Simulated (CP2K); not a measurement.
**AM1 run of CH4ClFOSi (SMILES C[Si](O)(F)Cl)**

What is the vertical ionisation energy of CH4ClFOSi at AM1? 

Program for the calculation: CP2K 2026.2.

7 further runs of the same task are left out: 2 that didn't finish, 5 set aside as unsound or not needed. Runs told in other sessions of the task aren't counted.

### 1 The structure to begin with

The species is CH4ClFOSi (9 atoms), meant as a singlet with charge 0. SMILES: `C[Si](O)(F)Cl`. The coordinates come from a PBE0-D4/def2-TZVP relaxation. This is one conformer, not always the lowest.

Bond lengths: C1–Si2 1.834 Å, Si2–O3 1.623 Å, Si2–F4 1.591 Å, Si2–Cl5 2.049 Å, C1–H6 1.091 Å, C1–H7 1.091 Å, C1–H8 1.092 Å, O3–H9 0.958 Å. Some angles: C1–Si2–O3 109.4°, C1–Si2–F4 110.3°, C1–Si2–Cl5 112.0°, O3–Si2–F4 109.9°, O3–Si2–Cl5 110.0°, F4–Si2–Cl5 105.2°, Si2–C1–H6 110.4°, Si2–C1–H7 110.5°, Si2–C1–H8 110.0°, Si2–O3–H9 119.2°.

### 2 A single-point energy at AM1

calc.inp reads:

```
&GLOBAL
    PROJECT_NAME calc
    RUN_TYPE ENERGY
    PRINT_LEVEL MEDIUM
&END GLOBAL

&FORCE_EVAL
    METHOD Quickstep
    &DFT
        CHARGE 0
        MULTIPLICITY 1
        &QS
            METHOD AM1
            EPS_DEFAULT 1.0E-10
            &SE
                &COULOMB
                    CUTOFF [angstrom] 50
                    RC_RANGE [angstrom] 0
                &END COULOMB
                &EXCHANGE
                    CUTOFF [angstrom] 50
                    RC_RANGE [angstrom] 0
                &END EXCHANGE
            &END SE
        &END QS
        &POISSON
            PERIODIC NONE
            POISSON_SOLVER ANALYTIC
        &END POISSON
        &SCF
            SCF_GUESS ATOMIC
            EPS_SCF 1.0E-07
            MAX_SCF 150
            ADDED_MOS 8
            &DIAGONALIZATION
                ALGORITHM STANDARD
            &END DIAGONALIZATION
            &MIXING
                METHOD DIRECT_P_MIXING
                ALPHA 0.4
            &END MIXING
        &END SCF
        &PRINT
            &MOMENTS
                PERIODIC F
                REFERENCE COM
                MAX_MOMENT 1
            &END MOMENTS
            &MO ON
                ENERGIES T
                OCCUPATION_NUMBERS T
                NDIGITS 6
                &EACH
                    QS_SCF 0
                &END EACH
                ADD_LAST NUMERIC
            &END MO
            &HIRSHFELD OFF
            &END HIRSHFELD
        &END PRINT
    &END DFT
    &SUBSYS
        &CELL
            ABC [angstrom] 19.7 19.3 18.9
            PERIODIC NONE
        &END CELL
        &COORD
            C     -1.142400    -0.178600     0.512200
            Si     0.561300     0.218400    -0.038000
            O      1.048100    -0.886600    -1.122500
            F      1.553300     0.230300     1.206200
            Cl     0.689400     2.097500    -0.845100
            H     -1.833600    -0.141900    -0.331500
            H     -1.476300     0.534700     1.267700
            H     -1.171800    -1.182300     0.942400
            H      1.860700    -0.738000    -1.608600
        &END COORD
        &TOPOLOGY
            &CENTER_COORDINATES
            &END CENTER_COORDINATES
        &END TOPOLOGY
    &END SUBSYS
&END FORCE_EVAL
```

Started as:

```bash
OMP_NUM_THREADS=1 cp2k.psmp calc.inp > calc.out
```

Standard output:

```text
CP2K| version string:                                       CP2K version 2026.2
[...]
 GLOBAL| Method name                                                        CP2K
[...]
 GLOBAL| Run type                                                         ENERGY
[...]
                             - Atoms:                                          9
[...]
                             - Spherical basis functions:                     24
[...]
 Number of electrons:                                                         32
[...]
     1 P_Mix/Diag. 0.40E+00    0.0     0.77689808       -47.5180470369 -4.75E+01
[...]
    19 DIIS/Diag.  0.10E-06    0.0     0.00000007       -53.3304097765 -7.82E-14
  *** SCF run converged in    19 steps ***
  Core-core repulsion energy [eV]:                           2303.52984529077094
  Core Hamiltonian energy [eV]:                             -2440.64612640551923
  Two-electron integral energy [eV]:                        -2628.15594108171535
  Electronic energy [eV]:                                   -3754.72409694637645
  Total energy [eV]:                                        -1451.19425165560574
  Atomic reference energy [eV]:                              1441.79892521898228
  Heat of formation [kcal/mol]:                              -216.66139185410171
[...]
 SE_DIPOLE| Moment [Debye]          0.26977019       1.27966789       0.12953602
 SE_DIPOLE| Derivative [a.u.]       0.00000000       0.00000000       0.00000000
 ENERGY| Total FORCE_EVAL ( QS ) energy [hartree]            -53.330409776493447
[...]
```

It took 0.99 s on 1 thread of Intel Xeon Platinum 8488C (Sapphire Rapids), shared host; peak memory 0.19 GiB.

### 3 The doublet cation at the same level

molecule.inp reads:

```
&GLOBAL
 PROJECT_NAME molecule
 RUN_TYPE ENERGY
 PRINT_LEVEL MEDIUM
&END GLOBAL

&FORCE_EVAL
 METHOD QS
 &DFT
  CHARGE 1
  MULTIPLICITY 2
  UKS T
  # Quickstep
  &QS
   METHOD AM1
   EPS_DEFAULT 1.0E-10
   &SE
    &COULOMB
     CUTOFF [angstrom] 50
     RC_RANGE [angstrom] 0
    &END COULOMB
    &EXCHANGE
     CUTOFF [angstrom] 50
     RC_RANGE [angstrom] 0
    &END EXCHANGE
   &END SE
  &END QS
  &POISSON
   PERIODIC NONE
   POISSON_SOLVER ANALYTIC
  &END POISSON
  &SCF
   SCF_GUESS ATOMIC
   EPS_SCF 1.0E-07
   MAX_SCF 150
   ADDED_MOS 8
   &DIAGONALIZATION
    ALGORITHM STANDARD
   &END DIAGONALIZATION
   &MIXING
    METHOD DIRECT_P_MIXING
    ALPHA 0.4
   &END MIXING
  &END SCF
  # extra output
  &PRINT
   &MOMENTS
    PERIODIC F
    REFERENCE COM
    MAX_MOMENT 1
   &END MOMENTS
   &MO ON
    ENERGIES T
    OCCUPATION_NUMBERS T
    NDIGITS 6
    &EACH
     QS_SCF 0
    &END EACH
    ADD_LAST NUMERIC
   &END MO
   &HIRSHFELD OFF
   &END HIRSHFELD
  &END PRINT
 &END DFT
 # structure
 &SUBSYS
  &CELL
   ABC [angstrom] 19.7 19.3 18.9
   PERIODIC NONE
  &END CELL
  &COORD
   C     -1.142400    -0.178600     0.512200
   Si     0.561300     0.218400    -0.038000
   O      1.048100    -0.886600    -1.122500
   F      1.553300     0.230300     1.206200
   Cl     0.689400     2.097500    -0.845100
   H     -1.833600    -0.141900    -0.331500
   H     -1.476300     0.534700     1.267700
   H     -1.171800    -1.182300     0.942400
   H      1.860700    -0.738000    -1.608600
  &END COORD
  &TOPOLOGY
   &CENTER_COORDINATES
   &END CENTER_COORDINATES
  &END TOPOLOGY
 &END SUBSYS
&END FORCE_EVAL
```

Started as:

```bash
OMP_NUM_THREADS=1 cp2k.psmp -i molecule.inp > molecule.out 2>&1
```

Standard output:

```text
CP2K| version string:                                       CP2K version 2026.2
[...]
 GLOBAL| Method name                                                        CP2K
[...]
 GLOBAL| Run type                                                         ENERGY
[...]
                             - Atoms:                                          9
[...]
                             - Spherical basis functions:                     24
[...]
 Number of electrons:                                                         16
[...]
     1 P_Mix/Diag. 0.40E+00    0.0     0.38206798       -46.9334038166 -4.69E+01
[...]
    47 DIIS/Diag.  0.69E-07    0.0     0.00000010       -52.9103834518 -8.53E-14
  *** SCF run converged in    47 steps ***
  Core-core repulsion energy [eV]:                           2303.52984529077094
  Core Hamiltonian energy [eV]:                             -2392.91689998564834
  Two-electron integral energy [eV]:                        -2700.75539881816576
  Electronic energy [eV]:                                   -3743.29459939473145
  Total energy [eV]:                                        -1439.76475410396029
  Atomic reference energy [eV]:                              1441.79892521898228
  Heat of formation [kcal/mol]:                                46.90910401283202
[...]
 SE_DIPOLE| Moment [Debye]          3.82227237       2.16444941      -0.98091725
 SE_DIPOLE| Derivative [a.u.]       0.00000000       0.00000000       0.00000000
 ENERGY| Total FORCE_EVAL ( QS ) energy [hartree]            -52.910383451779659
[...]
```

Run time: 1.1 s. Hardware: 1 thread of Intel Xeon Platinum 8488C (Sapphire Rapids), shared host; peak memory 0.19 GiB.

### 4 Summary of results

Level: AM1.

| quantity | value |
| --- | --- |
| singlet CH4ClFOSi: total energy | -53.33041 Eh |
| singlet CH4ClFOSi: dipole moment | 1.31 D |
| singlet CH4ClFOSi: HOMO energy | -11.76 eV |
| singlet CH4ClFOSi: LUMO energy | -0.09 eV |
| singlet CH4ClFOSi: HOMO–LUMO gap | 11.67 eV |
| singlet CH4ClFOSi: heat of formation | -216.7 kcal/mol |
| doublet cation: total energy | -52.91038 Eh |
| doublet cation: HOMO energy (highest over α and β) | -17.53 eV |
| doublet cation: LUMO energy (lowest over α and β) | -11.05 eV |
| doublet cation: heat of formation | 46.9 kcal/mol |
| vertical ionisation energy (to the doublet cation) | 11.429 eV |

Removing an electron at fixed nuclei costs 11.43 eV (264 kcal/mol).
